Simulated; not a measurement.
A first try at vertical spin-state energies of AlClH2OS2, SMILES [OH][Al]([Cl])[S]S, using the program's Python interface.

The cells in order, each with its output:

```python
import dft as az
```

```python
BASIS = "def2-SVPD"
LEVEL = "mp2"
```

```python
molecule = (
    az.Crystal.molecule()
    .atom("O", (-0.3551, -0.1393, 1.9912))
    .atom("Al", (0.5107, -0.7288, 0.5216))
    .atom("Cl", (2.6749, -0.9781, 0.6077))
    .atom("S", (-0.5186, -1.1684, -1.4059))
    .atom("S", (-0.3356, 0.8071, -2.1191))
    .atom("H", (-0.397, 0.9052, 1.8653))
    .atom("H", (-1.518, 1.2342, -1.5065))
)
```

```python
calculation = (
    molecule
    .basis(gaussian=BASIS)
    .correlation(LEVEL)
)
found = {}
for unpaired in [0, 2, 4]:
    rep = calculation.spin("collinear", total=unpaired).run().report
    s = unpaired / 2
    found[unpaired] = rep["free_energy_ev"]
    print(f"2S+1 = {unpaired + 1}: E = {found[unpaired]:.5f} eV, <S^2> = {abs(rep['mean_field']['state']['spin_squared']):.3f} (pure state {s * (s + 1):.2f})")
lowest = min(found, key=found.get)
for unpaired, e in found.items():
    print(f"multiplicity {unpaired + 1}: {23.060548 * (e - found[lowest]):.1f} kcal/mol above the lowest")
```

    Traceback (most recent call last):
      File "<cell 4>", line 3, in <module>
        .basis(gaussian=BASIS)
         ^^^^^
    AttributeError: 'Crystal' object has no attribute 'basis'

What is wrong, and how is it mended?

The fault: settings are called on the crystal, without .calculation(). The change:

```diff
--- before
+++ after
@@
 calculation = (
-    molecule
+    molecule.calculation()
     .basis(gaussian=BASIS)
```

The cells in order, each with its output:

(earlier cells as before)

```python
calculation = (
    molecule.calculation()
    .basis(gaussian=BASIS)
    .correlation(LEVEL)
)
found = {}
for unpaired in [0, 2, 4]:
    rep = calculation.spin("collinear", total=unpaired).run().report
    s = unpaired / 2
    found[unpaired] = rep["free_energy_ev"]
    print(f"2S+1 = {unpaired + 1}: E = {found[unpaired]:.5f} eV, <S^2> = {abs(rep['mean_field']['state']['spin_squared']):.3f} (pure state {s * (s + 1):.2f})")
lowest = min(found, key=found.get)
for unpaired, e in found.items():
    print(f"multiplicity {unpaired + 1}: {23.060548 * (e - found[lowest]):.1f} kcal/mol above the lowest")
```

    2S+1 = 1: E = -42798.93454 eV, <S^2> = 0.000 (pure state 0.00)
    2S+1 = 3: E = -42795.36061 eV, <S^2> = 2.035 (pure state 2.00)
    2S+1 = 5: E = -42790.76516 eV, <S^2> = 6.032 (pure state 6.00)
    multiplicity 1: 0.0 kcal/mol above the lowest
    multiplicity 3: 82.4 kcal/mol above the lowest
    multiplicity 5: 188.4 kcal/mol above the lowest

Notes:
- Total energies depend on the basis set; only differences at equal settings carry meaning.
- The geometry is a force-field or estimated start, not a minimum of this method, and the basis set is short of its limit. All parts are taken at fixed geometry, without zero-point energy.
- S² is that of the Hartree-Fock reference.
- Finished in 83 s on 1 thread of Arm Neoverse V1, on a shared host, peak memory 0.67 GiB.
